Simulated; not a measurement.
# SiGe2N4: the cell at several levels of theory

How does the equilibrium cell of SiGe2N4, beta-nitride host depend on the functional? It is relaxed with PBE and r2SCAN. This is a trial cell built on a prototype, not taken from a measured structure, and it needn't be the compound's ground state.

Code: an electronic-structure code. PAW datasets, plane waves, zero pressure. Computed, not measured; no magnetism was allowed, and the structure may never have been made.

### Step 1. The cell

This is the cell as the run starts from it, not yet at rest; its lengths are not the crystal's.

It is monoclinic, Pm (No. 6); a = 7.729 Å, b = 2.953 Å, c = 7.729 Å, β = 120.0° in the conventional setting, 10.91 Å³ an atom. Near Si stand 4 N at 1.76 Å; near Ge stand 4 N at 1.76 Å.

Structure file:

```cif
data_structure
_symmetry_space_group_name_H-M 'P 1'
_symmetry_Int_Tables_number 1
_cell_length_a 7.7290
_cell_length_b 2.9527
_cell_length_c 7.7290
_cell_angle_alpha 90.000
_cell_angle_beta 120.000
_cell_angle_gamma 90.000
_cell_volume 152.76
loop_
_atom_site_label
_atom_site_type_symbol
_atom_site_fract_x
_atom_site_fract_y
_atom_site_fract_z
_atom_site_occupancy
Si1 Si 0.59386 0.50000 0.82495 1
Si2 Si 0.82495 0.00000 0.23108 1
Ge1 Ge 0.76892 0.00000 0.59386 1
Ge2 Ge 0.23108 0.50000 0.40614 1
Ge3 Ge 0.17505 0.50000 0.76892 1
Ge4 Ge 0.40614 0.00000 0.17505 1
N1 N 0.33333 0.50000 0.66667 1
N2 N 0.66667 0.00000 0.33333 1
N3 N 0.70066 0.50000 0.66985 1
N4 N 0.66985 0.00000 0.96919 1
N5 N 0.03081 0.00000 0.70066 1
N6 N 0.96919 0.50000 0.29934 1
N7 N 0.29934 0.00000 0.33015 1
N8 N 0.33015 0.50000 0.03081 1
```

### Step 2. Relaxing with PBE

input.yaml reads:

```yaml
crystal:
  lattice:
    - [7.72898244, 0.0, 0.0]
    - [0.0, 2.9527387, 0.0]
    - [-3.86449122, 0.0, 6.69349513]
  atoms:
    - { symbol: Si, position: [0.59386372, 0.5, 0.82494615] }
    - { symbol: Si, position: [0.82494615, 0.0, 0.23108243] }
    - { symbol: Ge, position: [0.76891757, 0.0, 0.59386372] }
    - { symbol: Ge, position: [0.23108243, 0.5, 0.40613628] }
    - { symbol: Ge, position: [0.17505385, 0.5, 0.76891757] }
    - { symbol: Ge, position: [0.40613628, 0.0, 0.17505385] }
    - { symbol: "N", position: [0.33333334, 0.5, 0.66666667] }
    - { symbol: "N", position: [0.66666666, 0.0, 0.33333333] }
    - { symbol: "N", position: [0.70065891, 0.5, 0.6698534] }
    - { symbol: "N", position: [0.6698534, 0.0, 0.96919449] }
    - { symbol: "N", position: [0.03080551, 0.0, 0.70065891] }
    - { symbol: "N", position: [0.96919449, 0.5, 0.29934109] }
    - { symbol: "N", position: [0.29934109, 0.0, 0.3301466] }
    - { symbol: "N", position: [0.3301466, 0.5, 0.03080551] }
kpoints:
  mp_grid: { grid: [4, 8, 4] }
hamiltonian:
  xc: pbe
scf:
  occupations: { method: fermi_dirac, width: 0.02 }
relax:
  f_tol: 0.005
  cell: {}
output:
  write_density: true
  write_potential: true
  elf: true
  volumetric_format: npy
```

Log:

```text
Engine: dft, x86_64-unknown-linux-gnu
Pseudopotentials: kind: paw
Pseudopotential: Si, paw, valence charge 4, recommended cutoff 420 eV (normal), Si.paw
Pseudopotential: Ge, paw, valence charge 14, recommended cutoff 420 eV (normal), Ge.paw
Pseudopotential: N, paw, valence charge 5, recommended cutoff 420 eV (normal), N.paw
Functional definition: PBE
  parameter kappa = 0.804
  parameter beta = 0.06672455060314922
  exchange = pbe_x(kappa = kappa, mu = beta*pi^2/3)
  correlation = pbe_c(beta = beta)
Crystal: 14 atoms, lattice volume = 152.757 Å³
Basis set: ecut = 420 eV, 2943 PW (Γ), exchange–correlation on 108×40×108 points (8 copies of the dense FFT grid, shifted against one another)
Bands: 66, of which v1, the nominal top of the filled ones, is band 52 counted from 1 (51 counted from 0)
Symmetry: 2 space group operations
Space group: Pm (ITA 6), of the structure as read, at distance tolerance 5.3e-5 Å
k-points: 50 of 128 (time reversal used)
Non-local potential: Si, projectors of the file, l = 0: 2, l = 1: 2, l = 2: 2
Non-local potential: Ge, projectors of the file, l = 0: 2, l = 1: 2, l = 2: 3, l = 3: 1
Non-local potential: N, projectors of the file, l = 0: 2, l = 1: 2, l = 2: 1
PAW form: soft (Blöchl's): semilocal exchange-correlation on the pseudo side does not see the compensation charge
PAW one-centre angular grid: Si, 110 points (default); XC on 64 Gauss nodes
PAW one-centre angular grid: Ge, 590 points (default); XC on 64 Gauss nodes
PAW one-centre angular grid: N, 110 points (default); XC on 64 Gauss nodes
Initial density: superposition of atomic densities (neutral atoms: chi_scale 0, normalization atom), corrected by the library's trained network
Initial wavefunctions: pseudopotential atomic-orbital guess
Functional: x = pbe(κ = 0.804, μ = 0.2195149727645171), c = pbe(β = 0.06672455060314922)
SCF iter   1: F=—  HF=-21526.699368 eV  |F-HF|=—  |Δ(HF+E_count)|=         —  Δρ=2.61e-3  dr2=2.46e-2  ethr=1.77e-3  ⟨swp⟩=6.6  Hψ=13601  notcnv=0  defer=26
preconditioner: auto → Resta (q_TF=auto, 2.559 Å⁻¹)  ε∞=3.2  [insulator: Δε(μ)=3.826 eV  Ē_g=20.670 eV  σ=0.020 eV  W_gap=1.00  n_scr=44 (ndim 8)  ℏωp=30.6 eV  f_vac=0.055  D(μ)=0.00/eV (n_scr^D=0)  ε∞_Penn≈3.2]
SCF iter   2: F=—  HF=-21526.695900 eV  |F-HF|=—  |Δ(HF+E_count)|=   3.47e-3  Δρ=1.21e-3  dr2=3.68e-3  ethr=2.36e-5  ⟨swp⟩=2.6  Hψ=5721  notcnv=0  defer=350
SCF iter   3: F=—  HF=-21526.695720 eV  |F-HF|=—  |Δ(HF+E_count)|=   1.80e-4  Δρ=4.73e-4  dr2=7.93e-4  ethr=3.54e-6  ⟨swp⟩=2.0  Hψ=4399  notcnv=0  defer=350
SCF iter   4: F=—  HF=-21526.695637 eV  |F-HF|=—  |Δ(HF+E_count)|=   8.30e-5  Δρ=1.63e-4  dr2=5.23e-5  ethr=7.62e-7  ⟨swp⟩=2.0  Hψ=4169  notcnv=0  defer=350
SCF iter   5: F=—  HF=-21526.695799 eV  |F-HF|=—  |Δ(HF+E_count)|=   1.62e-4  Δρ=7.71e-5  dr2=1.05e-5  ethr=5.03e-8  ⟨swp⟩=2.0  Hψ=4798  notcnv=0  defer=350
SCF iter   6: F=—  HF=-21526.695803 eV  |F-HF|=—  |Δ(HF+E_count)|=   4.13e-6  Δρ=2.64e-5  dr2=1.34e-6  ethr=1.01e-8  ⟨swp⟩=2.5  Hψ=5257  notcnv=0  defer=350
SCF iter   7: F=—  HF=-21526.695805 eV  |F-HF|=—  |Δ(HF+E_count)|=   1.63e-6  Δρ=1.14e-5  dr2=2.45e-7  ethr=1.29e-9  ⟨swp⟩=2.0  Hψ=4516  notcnv=0  defer=350
SCF iter   8: F=-21526.695805 eV  HF=-21526.695805 eV  |F-HF|=2.48e-8  |Δ(HF+E_count)|=   3.10e-7  Δρ=3.61e-6  dr2=2.15e-8  ethr=9.62e-11  ⟨swp⟩=9.0  Hψ=24232  notcnv=0
SCF 1 converged in 8 iterations: F = -21526.695805 eV  dr2 = 2.15e-8
relax step   1: F+E_penalty+E_count = -21526.69580505 eV  Δ(F+E_penalty+E_count) = +0.000e0 eV  max|allowed force component| = 2.836e0 eV/Å  Δτ_max = 0.0000 Å  P = +24.989 GPa  Ω = 152.757 Å³  (8 SCF iters, dr2 threshold 1.00e-7 eV, accepted)
[... from here on, the SCF cycles and remarks between the steps are left out ...]
relax step   2: F+E_penalty+E_count = -21527.94764250 eV  Δ(F+E_penalty+E_count) = -1.252e0 eV  max|allowed force component| = 1.224e0 eV/Å  Δτ_max = 0.0518 Å  P = +9.162 GPa  Ω = 161.264 Å³  energy of the carried Pulay correction = -2.458e-2 eV  (8 SCF iters, dr2 threshold 1.40e-6 eV, accepted)
relax step   3: F+E_penalty+E_count = -21528.19376735 eV  Δ(F+E_penalty+E_count) = -2.461e-1 eV  max|allowed force component| = 2.269e-1 eV/Å  Δτ_max = 0.0428 Å  P = +1.228 GPa  Ω = 166.600 Å³  energy of the carried Pulay correction = -3.933e-2 eV  (8 SCF iters, dr2 threshold 1.40e-6 eV, accepted)
relax step   4: F+E_penalty+E_count = -21528.19822499 eV  Δ(F+E_penalty+E_count) = -4.458e-3 eV  max|allowed force component| = 1.702e-1 eV/Å  Δτ_max = 0.0403 Å  P = +0.039 GPa  Ω = 167.483 Å³  energy of the carried Pulay correction = -4.172e-2 eV  (6 SCF iters, dr2 threshold 1.40e-6 eV, accepted)
relax step   5: F+E_penalty+E_count = -21528.20033378 eV  Δ(F+E_penalty+E_count) = -2.109e-3 eV  max|allowed force component| = 1.521e-2 eV/Å  Δτ_max = 0.0219 Å  P = -0.023 GPa  Ω = 167.532 Å³  energy of the carried Pulay correction = -4.185e-2 eV  (5 SCF iters, dr2 threshold 1.40e-6 eV, accepted)
relax step   6: F+E_penalty+E_count = -21528.20040875 eV  Δ(F+E_penalty+E_count) = -7.497e-5 eV  max|allowed force component| = 7.181e-3 eV/Å  Δτ_max = 0.0014 Å  P = -0.003 GPa  Ω = 167.516 Å³  energy of the carried Pulay correction = -4.181e-2 eV  (5 SCF iters, dr2 threshold 1.53e-8 eV, accepted)
relax step   7: F+E_penalty+E_count = -21528.20041637 eV  Δ(F+E_penalty+E_count) = -7.621e-6 eV  max|allowed force component| = 1.217e-3 eV/Å  Δτ_max = 0.0006 Å  P = -0.001 GPa  Ω = 167.515 Å³  energy of the carried Pulay correction = -4.181e-2 eV  (5 SCF iters, dr2 threshold 3.22e-9 eV, accepted)
relax step   8: F+E_penalty+E_count = -21528.26686851 eV  Δ(F+E_penalty+E_count) = -6.645e-2 eV  max|allowed force component| = 3.061e-3 eV/Å  Δτ_max = 0.0000 Å  P = +0.582 GPa  Ω = 167.515 Å³  stress off target by 6.01e-1 GPa  SCF on the basis re-selected at this cell (its energy is not comparable with the rows above)  (9 SCF iters)
relax step   9: F+E_penalty+E_count = -21528.26638780 eV  Δ(F+E_penalty+E_count) = +4.807e-4 eV  max|allowed force component| = 4.828e-3 eV/Å  Δτ_max = 0.0018 Å  P = +0.014 GPa  Ω = 167.999 Å³  energy of the carried Pulay correction = -1.368e-3 eV  (5 SCF iters, dr2 threshold 9.04e-7 eV, accepted)
relax step  10: F+E_penalty+E_count = -21528.26788649 eV  Δ(F+E_penalty+E_count) = -1.499e-3 eV  max|allowed force component| = 4.823e-3 eV/Å  Δτ_max = 0.0000 Å  P = +0.018 GPa  Ω = 167.999 Å³  stress off target by 3.00e-2 GPa  SCF on the basis re-selected at this cell (its energy is not comparable with the rows above)  (7 SCF iters)
basis re-selected at this cell: Δ(F+E_penalty+E_count) = -1.499e-3 eV, ΔP = +0.005 GPa vs the last step (what re-selecting the basis moved, of the pressure what is left beyond the Pulay correction that the steps carried, after the strain that the cell walked since its last selection, with what the two solves' SCF thresholds leave and, on support functions, any second-order correction that the steps lacked; it is no measure of the basis error at this ecutwfc). This SCF's stress stands 3.00e-2 GPa from its target on what of the cell is left free (relax.cell.stress_tol is 5.00e-2 GPa) and its largest allowed force component is 4.82e-3 eV/Å (relax.f_tol is 5.00e-3 eV/Å): within both
SCF converged after 7 iterations
Free energy (F): -21528.267886 eV
Harris-Foulkes:  -21528.267886 eV  (|F-HF|=8.73e-11)
Internal energy: -21528.267886 eV  (E = F + TS)
E sigma→0 (E₀):  -21528.267886 eV
Fermi energy:    9.705898 eV
--- Per-component energies (eV) ---
  E_band       = -547.429036
  E_kinetic    = 1594.412873
  E_local      = -12960.128411  (includes V_loc(G=0)·N_el)
  E_nonlocal   = 2107.011930
  E_hartree    = 5560.367369
  E_xc         = -894.283536
  E_vxc        = -965.514849  (∫ρ·V_xc dr)
  E_paw        = -10144.891327  (= ΣΔE_a)
  E_vpaw       = -1443.947447  (= ΣTr[D̂ρ^β])
  E_aug_tail   = 0.001804  (compensation charges beyond the density's cutoff)
  E_ewald      = -6790.758589
  E_smearing   = -0.000000  (= −TS)
  E_closure    = 0.000000  (closes the sum)
  Σ components = -21528.267886   (vs F -21528.267886, Δ=0.00e0)
--- Forces (eV/Å), atoms counted from 1 ---
  atom   1  Si    -0.00331393     0.00000000     0.00319382
  atom   2  Si     0.00204057     0.00000000    -0.00106837
  atom   3  Ge     0.00117754     0.00000000     0.00147751
  atom   4  Ge     0.00159509     0.00000000    -0.00418061
  atom   5  Ge    -0.00282608     0.00000000    -0.00199994
  atom   6  Ge     0.00080873     0.00000000    -0.00183642
  atom   7  N     -0.00059505     0.00000000     0.00328716
  atom   8  N     -0.00035605     0.00000000     0.00481812
  atom   9  N      0.00403250     0.00000000    -0.00482309
  atom  10  N     -0.00029899     0.00000000    -0.00340833
  atom  11  N     -0.00065683     0.00000000    -0.00407044
  atom  12  N     -0.00317569     0.00000000     0.00095604
  atom  13  N     -0.00312913     0.00000000     0.00470703
  atom  14  N      0.00469751     0.00000000     0.00294654
  max |Σ_I F_I| component: 9.73e-7 eV/Å
--- Stress (GPa, compression-positive) ---
        0.021233       0.000000      -0.013574
        0.000000       0.024518      -0.000000
       -0.013574      -0.000000       0.009107
  P = ⅓ Tr σ = 0.0183 GPa (0.183 kbar)
--- Band table (eV; the first three rows and the last of 50) ---
  k-point 0: bands = ["-16.1945", "-16.1503", "-16.1061", "-16.0703", "-16.0633", "-16.0575", "-16.0491", "-16.0245", "-15.9881", "-15.9804", "-15.9704", "-15.9480", "-15.9438", "-15.9292", "-15.9105", "-15.9090", "-15.8470", "-15.8338", "-15.8085", "-15.7986", "-9.2856", "-7.9263", "-7.8688", "-7.2415", "-7.1165", "-7.0277", "-5.7594", "-5.5448", "0.1293", "0.1849", "0.6972", "1.2345", "1.3336", "3.1492", "3.1800", "4.0128", "4.0340", "4.6810", "4.7137", "4.7153", "4.8254", "5.3582", "5.6020", "5.7612", "6.0192", "7.1341", "7.1778", "7.5596", "7.6219", "7.9689", "8.0892", "8.3276", "11.0284", "11.9487", "12.2224", "12.3785", "12.6338", "12.7179", "13.8545", "14.4975", "15.1738", "15.5845", "16.4168", "16.8037", "17.1631", "17.2748"]
[... 3 lines left out ...]
--- Relaxed structure (8 steps of the walk, 8 accepted, 2 SCFs on fresh bases) ---
  F+E_penalty+E_count = -21528.26788649 eV   max|allowed force component| = 4.823e-3 eV/Å   (the final SCF, on the basis selected at the relaxed cell)
  cell:  # Å, volume = 167.9986 Å³
    - [7.990107963055811, -5.718442936495607e-17, -0.005398194405149156]
    - [-2.1846430488632628e-17, 3.0497548681680136, 2.2896096462177232e-19]
    - [-3.999728955011434, 2.911124100257061e-17, 6.896970533181089]
  atoms:
    - { symbol: Si, position: [0.5953900118023523, 0.5, 0.8316985165312692] }
    - { symbol: Si, position: [0.8227815378295056, 9.309090093766075e-20, 0.2273938687354456] }
    - { symbol: Ge, position: [0.7636076340630291, 1.7841342689737266e-18, 0.5955224804952745] }
    - { symbol: Ge, position: [0.2293957906762894, 0.5, 0.40518024048474616] }
    - { symbol: Ge, position: [0.17418888719512227, 0.5, 0.7646640087023994] }
    - { symbol: Ge, position: [0.40938428882530853, -1.2580523277641008e-18, 0.17289179616884623] }
    - { symbol: N, position: [0.34484896180965596, 0.5, 0.6735542061613005] }
    - { symbol: N, position: [0.6740498933614136, -2.5082597880255912e-18, 0.33083764310623365] }
    - { symbol: N, position: [0.6972854817223859, 0.5, 0.6810135596178544] }
    - { symbol: N, position: [0.6689614017648924, 4.556338170003094e-19, 0.9705462217264902] }
    - { symbol: N, position: [0.027969868212761317, -9.718979509019298e-20, 0.6943187542533413] }
    - { symbol: N, position: [0.957725100533118, 0.5, 0.292054322148571] }
    - { symbol: N, position: [0.3029980259577354, -8.460584384359207e-19, 0.3316377932588901] }
    - { symbol: N, position: [0.331413116246429, 0.5, 0.0286865886093369] }
```

It took 3.6 min on 1 × NVIDIA H100 80GB HBM3 with 2 threads of AMD EPYC 7R13 (Zen 3), shared host; peak host memory 1.2 GiB.

Ionic steps:

| step | energy change (meV/atom) | largest force (eV/Å) | pressure (GPa) | volume (Å³/atom) |
| --- | --- | --- | --- | --- |
| 1 | 0.0 | 2.8364 | 24.99 | 10.911 |
| 2 | -89.4 | 1.2239 | 9.16 | 11.519 |
| 3 | -107.0 | 0.2270 | 1.23 | 11.900 |
| 4 | -107.3 | 0.1702 | 0.04 | 11.963 |
| 5 | -107.5 | 0.0152 | -0.02 | 11.967 |
| 6 | -107.5 | 0.0072 | 0.00 | 11.965 |
| 7 | -107.5 | 0.0012 | 0.00 | 11.965 |
| 8 | -112.2 | 0.0031 | 0.58 | 11.965 |
| 9 | -112.2 | 0.0048 | 0.01 | 12.000 |
| 10 | -112.3 | 0.0048 | 0.02 | 12.000 |

Steps 8, 10 solve the same cell on a plane-wave basis chosen anew, so the energy can jump there without a move.

The table lists every geometry solved, with passes on a fresh basis, whose energies don't compare exactly with the rows above.

Edges and angles are those of the input's own cell, so that the axes keep their names.

|  | before | after | change |
| --- | --- | --- | --- |
| a (Å) | 7.729 | 7.990 | +3.38 % |
| b (Å) | 2.953 | 3.050 | +3.29 % |
| c (Å) | 7.729 | 7.973 | +3.15 % |
| α (°) | 90.000 | 90.000 | +0.00 % |
| β (°) | 120.000 | 120.149 | +0.12 % |
| γ (°) | 90.000 | 90.000 | +0.00 % |
| volume (Å³/atom) | 10.911 | 12.000 | +9.98 % |
| shortest distance (Å) | 1.757 | 1.750 | -0.42 % |
| space group | Pm | Pm | same |

Density in a lattice plane of the grid's cell (edges 7.99 and 7.97 Å, at 0.000 of the third edge), which holds Si and Ge and N.

Ten even steps from '0' (0.00 e/Å³) to '9' (46.88 e/Å³):
```
000000000000000000000000
000000000000000000000000
000000000000000000000000
000000000000000000000000
000000000000000000000000
000000000000000000000000
000000000000000000021000
000000000000000001970000
000000000000000002300000
000000000000000000000000
000000000000000000000000
000000000000000000000000
000000000000000000000000
000000000000000000000000
000000000000000000000000
000000000173000000000000
000000000661000000000000
000000000000000000000000
000000000000000000000000
000000000000000000000000
```
Columns run along the first of these edges and rows up along the second, over one cell in 24 and 20 even steps from the bottom left corner. Atoms in the plane (fractional): Si at (0.82, 0.23), Ge at (0.76, 0.60), Ge at (0.41, 0.17), N at (0.67, 0.33), N at (0.67, 0.97), N at (0.03, 0.69), N at (0.30, 0.33).

ELF in the same plane.

Ten even steps from ' ' (0.00) to '@' (0.89):
```
                        ==%%@@==..##@@##==      
..::::....            ..++%%%%##%%%%##--        
++####**==..            --**######==..        ..
%%@@@@%%++::            ..::----..        ..::++
@@####%%++::                        ..::::::++%%
--  **##==..                    ..::::::::--##%%
++##@@**..                    ..::::..  ..==%%%%
@@@@##::                    ..::::      ..==%%@@
%%++::                      ..::::    ..::--**%%
..            ..::==++==..  ..::--::----::......
          ..::++%%@@@@**..  ..--**%%%%**::      
..      ..==##%%%%@@@@**....--##%%%%%%##==......
..      --####::::@@%%==..--####..::%%%%**::::::
..    ::**%%**--##@@++::--**%%++::##@@%%::..::::
..    ==%%@@@@@@%%==....--**@@##%%@@%%::--..::::
    ..++%%%%%%**--      ::++******++..::....::..
    ..==++++--::..    ..::::::..::==**++--::..  
      ......::::..  ::::..    --##@@@@@@##--..  
          ....::::::::..  ..++%%@@@@@@@@##--    
            ..........    ++@@%%--==@@%%**::    
```
Columns run along the first of these edges and rows up along the second, over one cell in 24 and 20 even steps from the bottom left corner. Atoms in the plane (fractional): Si at (0.82, 0.23), Ge at (0.76, 0.60), Ge at (0.41, 0.17), N at (0.67, 0.33), N at (0.67, 0.97), N at (0.03, 0.69), N at (0.30, 0.33).

Both are smooth fields of the valence electrons: close to the nuclei they are not physical.

Outside the cores ELF peaks at 0.90 on the N–Si line, 0.8 Å from N; 0.88 beside N, off the lines to its neighbours, 0.8 Å from N.

(Part 1 of 2 ends here.)
